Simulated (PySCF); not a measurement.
# C4H5GaS: NMR shifts at several levels of theory, part 2 of 2

PySCF 2.14.0. Atoms count from 0. Earlier steps stand in the parts before.

**9. Nuclear shieldings: wB97X-D/pcSseg-1**

Job settings and geometry (Å):

```
{"job": {"kind": "nmr", "xc": "wB97X-D", "basis": "pcSseg-1", "pop": false}, "charge": 0, "multiplicity": 1}
Ga     2.483303     0.263791     0.012493
C      0.547843     0.213294    -0.048052
C     -0.282008    -0.854058     0.260793
C     -1.662994    -0.570128     0.113618
C     -1.884675     0.719818    -0.308619
S     -0.416519     1.568439    -0.521914
H      3.237981     1.579436    -0.379932
H      3.219943    -1.044992     0.462244
H      0.103592    -1.822311     0.587605
H     -2.464363    -1.283857     0.310231
H     -2.841962     1.203552    -0.502571
```

With the program's defaults for keys left out, this is: GIAO wB97X-D/pcSseg-1 NMR shielding, non-relativistic, gas phase.

The program printed:

```text
coarse grid: 46816 points
cycle   1  E = -2478.1502698632  dE =  4.938e-01  |g| = 8.946e-01  |ddm| = 3.388e+00
cycle   2  E = -2478.1550398969  dE = -4.770e-03  |g| = 8.936e-01  |ddm| = 8.737e-01
cycle   3  E = -2478.2196337712  dE = -6.459e-02  |g| = 6.172e-02  |ddm| = 4.363e-01
cycle   4  E = -2478.2201915814  dE = -5.578e-04  |g| = 1.499e-02  |ddm| = 8.452e-02
cycle   5  E = -2478.2202435355  dE = -5.195e-05  |g| = 9.631e-03  |ddm| = 3.012e-02
cycle   6  E = -2478.2202692518  dE = -2.572e-05  |g| = 1.603e-03  |ddm| = 1.259e-02
cycle   7  E = -2478.2202699826  dE = -7.308e-07  |g| = 6.779e-04  |ddm| = 3.007e-03
final grid: 96728 points
cycle   8  E = -2478.2203018900  dE = -2.140e-06  |g| = 1.352e-03  |ddm| = 4.277e-03
cycle   9  E = -2478.2203017632  dE =  1.268e-07  |g| = 1.545e-03  |ddm| = 2.432e-03
cycle  10  E = -2478.2203023430  dE = -5.798e-07  |g| = 1.244e-04  |ddm| = 1.394e-03
cycle  11  E = -2478.2203023477  dE = -4.687e-09  |g| = 7.908e-05  |ddm| = 1.851e-04
cycle  12  E = -2478.2203023496  dE = -1.857e-09  |g| = 2.065e-05  |ddm| = 1.006e-04
cycle  13  E = -2478.2203023498  dE = -2.119e-10  |g| = 8.069e-06  |ddm| = 4.221e-05
converged SCF energy = -2478.2203023498

GIAO shielding tensors (ppm)
atom      isotropic    diamagn.    paramagn.     s11        s22        s33       span
  0 Ga    1205.664    2636.964   -1431.300   1040.247   1173.312   1403.431    363.184
  1 C       30.091     261.269    -231.178    -55.136    -10.344    155.753    210.889
  2 C       36.415     252.467    -216.051    -53.451     22.791    139.906    193.357
  3 C       50.549     254.038    -203.488    -36.746     38.980    149.413    186.159
  4 C       37.842     261.935    -224.093    -61.931     32.616    142.842    204.773
  5 S      226.557    1057.433    -830.876     82.531    220.116    377.023    294.492
  6 H       25.403      27.143      -1.740     20.162     21.188     34.858     14.696
  7 H       25.338      27.369      -2.031     20.269     20.742     35.002     14.733
  8 H       23.620      31.566      -7.946     19.916     23.236     27.710      7.794
  9 H       23.981      30.137      -6.156     20.828     24.303     26.811      5.983
 10 H       23.612      30.127      -6.515     20.944     23.388     26.504      5.560
```

Run time: 16 s. Hardware: 1 thread of Arm Neoverse V2, shared host; peak memory 0.9 GiB.

In short: δ C1 154.4, C2 148.1, C4 146.7, C3 134.0, H10 7.77, H8 7.76 ppm.

**10. NMR shieldings: LC-wPBE/pcSseg-1**

Same as in step 9 but for these lines:

```diff
@@ -1,2 +1,2 @@
-{"job": {"kind": "nmr", "xc": "wB97X-D", "basis": "pcSseg-1", "pop": false}, "charge": 0, "multiplicity": 1}
+{"job": {"kind": "nmr", "xc": "LC-wPBE", "basis": "pcSseg-1", "pop": false}, "charge": 0, "multiplicity": 1}
 Ga     2.483303     0.263791     0.012493
```

Method: GIAO LC-wPBE/pcSseg-1 NMR shielding, non-relativistic, gas phase.

The program printed:

```text
coarse grid: 46816 points
cycle   1  E = -2477.6543517164  dE =  5.969e-01  |g| = 9.948e-01  |ddm| = 3.389e+00
cycle   2  E = -2477.6703152016  dE = -1.596e-02  |g| = 9.664e-01  |ddm| = 9.095e-01
cycle   3  E = -2477.7396900404  dE = -6.937e-02  |g| = 6.634e-02  |ddm| = 4.393e-01
cycle   4  E = -2477.7405436016  dE = -8.536e-04  |g| = 1.113e-02  |ddm| = 1.073e-01
cycle   5  E = -2477.7406051128  dE = -6.151e-05  |g| = 7.432e-03  |ddm| = 3.557e-02
cycle   6  E = -2477.7406206202  dE = -1.551e-05  |g| = 1.234e-03  |ddm| = 1.018e-02
cycle   7  E = -2477.7406216519  dE = -1.032e-06  |g| = 5.390e-04  |ddm| = 3.272e-03
final grid: 96728 points
cycle   8  E = -2477.7407034520  dE = -2.113e-07  |g| = 5.818e-04  |ddm| = 1.566e-03
cycle   9  E = -2477.7407034965  dE = -4.452e-08  |g| = 5.763e-04  |ddm| = 9.813e-04
cycle  10  E = -2477.7407035819  dE = -8.536e-08  |g| = 9.167e-05  |ddm| = 4.612e-04
cycle  11  E = -2477.7407035979  dE = -1.607e-08  |g| = 5.682e-05  |ddm| = 2.525e-04
cycle  12  E = -2477.7407036012  dE = -3.243e-09  |g| = 1.388e-05  |ddm| = 1.889e-04
cycle  13  E = -2477.7407036013  dE = -1.410e-10  |g| = 4.116e-06  |ddm| = 3.943e-05
converged SCF energy = -2477.7407036013

GIAO shielding tensors (ppm)
atom      isotropic    diamagn.    paramagn.     s11        s22        s33       span
  0 Ga    1202.729    2636.238   -1433.509   1035.349   1176.396   1396.443    361.094
  1 C       32.803     262.098    -229.295    -54.191     -9.564    162.165    216.356
  2 C       36.232     251.760    -215.528    -59.152     22.682    145.166    204.319
  3 C       50.960     253.475    -202.515    -40.321     39.165    154.036    194.358
  4 C       37.270     261.735    -224.466    -66.773     30.511    148.072    214.845
  5 S      232.393    1057.358    -824.965     80.013    233.445    383.720    303.706
  6 H       25.494      26.947      -1.453     20.223     21.258     35.001     14.778
  7 H       25.418      27.176      -1.758     20.305     20.830     35.119     14.814
  8 H       23.529      31.490      -7.961     19.718     23.073     27.796      8.078
  9 H       23.895      30.127      -6.232     20.645     24.173     26.868      6.223
 10 H       23.477      30.109      -6.632     20.766     23.331     26.334      5.568
```

It took 23 s on 1 thread of Arm Neoverse V2, shared host; peak memory 0.9 GiB.

This run: δ C1 155.8, C2 152.3, C4 151.3, C3 137.6, H10 7.85, H8 7.80 ppm.

**11. Shielding tensors: PBE0/6-31G**

Same as in step 10 but for these lines:

```diff
@@ -1,2 +1,2 @@
-{"job": {"kind": "nmr", "xc": "LC-wPBE", "basis": "pcSseg-1", "pop": false}, "charge": 0, "multiplicity": 1}
+{"job": {"kind": "nmr", "xc": "PBE0", "basis": "6-31G", "pop": true}, "charge": 0, "multiplicity": 1}
 Ga     2.483303     0.263791     0.012493
```

Level: GIAO PBE0/6-31G NMR shielding, non-relativistic, gas phase.

The program printed:

```text
coarse grid: 46816 points
cycle   1  E = -2477.4108679380  dE =  4.573e-01  |g| = 2.883e-01  |ddm| = 3.600e+00
cycle   2  E = -2477.3939678287  dE =  1.690e-02  |g| = 3.777e-01  |ddm| = 8.305e-01
cycle   3  E = -2477.4350003821  dE = -4.103e-02  |g| = 6.959e-02  |ddm| = 5.786e-01
cycle   4  E = -2477.4363374231  dE = -1.337e-03  |g| = 2.938e-02  |ddm| = 1.333e-01
cycle   5  E = -2477.4365679948  dE = -2.306e-04  |g| = 8.285e-03  |ddm| = 4.727e-02
cycle   6  E = -2477.4365871698  dE = -1.918e-05  |g| = 3.056e-03  |ddm| = 1.585e-02
cycle   7  E = -2477.4365896563  dE = -2.486e-06  |g| = 1.045e-03  |ddm| = 4.742e-03
final grid: 96728 points
cycle   8  E = -2477.4366517961  dE =  4.950e-07  |g| = 1.702e-03  |ddm| = 2.949e-03
cycle   9  E = -2477.4366500121  dE =  1.784e-06  |g| = 3.031e-03  |ddm| = 5.162e-03
cycle  10  E = -2477.4366525724  dE = -2.560e-06  |g| = 2.580e-04  |ddm| = 3.530e-03
cycle  11  E = -2477.4366525910  dE = -1.859e-08  |g| = 3.612e-05  |ddm| = 3.360e-04
cycle  12  E = -2477.4366525914  dE = -3.893e-10  |g| = 5.313e-06  |ddm| = 5.187e-05
converged SCF energy = -2477.4366525914

GIAO shielding tensors (ppm)
atom      isotropic    diamagn.    paramagn.     s11        s22        s33       span
  0 Ga    1637.062    2630.988    -993.926   1506.238   1678.085   1726.863    220.625
  1 C       48.023     261.760    -213.738    -33.015     15.471    161.613    194.628
  2 C       63.396     256.446    -193.050    -12.796     49.986    152.998    165.794
  3 C       77.046     257.536    -180.490      3.423     64.633    163.081    159.658
  4 C       60.483     271.892    -211.409    -26.324     51.894    155.877    182.201
  5 S      329.856    1058.530    -728.674    238.341    297.802    453.425    215.084
  6 H       25.739      28.529      -2.789     20.695     21.368     35.155     14.459
  7 H       25.644      28.705      -3.061     20.520     21.280     35.132     14.612
  8 H       24.731      30.487      -5.756     20.709     25.011     28.474      7.765
  9 H       25.257      29.055      -3.797     22.109     25.467     28.196      6.087
 10 H       24.903      30.888      -5.985     22.352     24.745     27.611      5.259
```

It took 7 s on 1 thread of Arm Neoverse V2, shared host; peak memory 0.51 GiB.

Key values: δ C1 151.5, C4 139.1, C2 136.1, C3 122.5, H8 7.88, H10 7.71 ppm.

**12. Comparing the runs: NMR shifts**

Shifts (ppm) of some atoms, chosen among heavy atoms and hydrogens apart, means over like atoms, with basis size and wall time:

```tsv
run	C2	C4	C3	H8	H6	Ga0	S5	functions	time
PBE0/pcSseg-1	146.6	144.4	133.0	7.79	5.99	483	265	158	12 s
mPW1PW91/pcSseg-1	146.8	144.7	133.1	7.78	5.96	479	266	158	12 s
WP04/pcSseg-1	146.4	146.1	133.2	7.44	5.14	405	273	158	12 s
B97-2/pcSseg-1	143.3	141.0	130.0	7.74	5.89	467	262	158	11 s
BHandHLYP/pcSseg-1	149.8	149.5	134.6	7.75	5.71	451	260	158	12 s
CAM-B3LYP/pcSseg-1	150.1	149.4	135.7	7.70	6.02	514	277	158	17 s
wB97X-D/pcSseg-1	148.1	146.7	134.0	7.76	6.01	509	267	158	16 s
LC-wPBE/pcSseg-1	152.3	151.3	137.6	7.80	5.87	503	261	158	23 s
PBE0/6-31G	136.1	139.1	122.5	7.88	6.92	405	211	86	7 s
```

**13. Outcome**

The summary covers parts 1 to 2.

| quantity | value |
| --- | --- |
| point group | Cs |
| rotational constants (main isotopes) | 5.26, 1.11, 0.92 GHz |
| 13C shifts against TMS (PBE0/pcSseg-1) | 153.9, 146.6, 144.4, 133.0 ppm |
| 1H shifts against TMS (PBE0/pcSseg-1, means over atoms taken as alike) | 7.79, 7.75, 7.44, 5.99 ppm |
| 71Ga shifts against GaH4- (PBE0/pcSseg-1) | 483 ppm |
| 33S shifts against CS2 (PBE0/pcSseg-1) | 265 ppm |
| range of the shift of Ga0 | 405 to 514 ppm |

In words: Single values in the summary come from the first run of each kind that ended normally (PBE0/pcSseg-1), which need not be the best level. Relaxing lowered the energy by 0.177 eV in 5 steps; the close pair that moved most is Ga0–C1, from 2.006 to 1.937 Å. No frequency check was run at this level, so the end point may be a saddle. At PBE0/pcSseg-1: The widest tensor belongs to Ga0: span 325 ppm, with a paramagnetic part of -1409 ppm. NICS(1)zz of -30 ppm above the planar ring from C1 marks a diatropic (aromatic) ring current. Across the 9 runs the shift of Ga0 moves most, between 405 (WP04/pcSseg-1) and 514 ppm (CAM-B3LYP/pcSseg-1). Part of that comes from the computed reference. Spin-orbit coupling is left out, which matters for shieldings and couplings at and beside the heavy atoms.
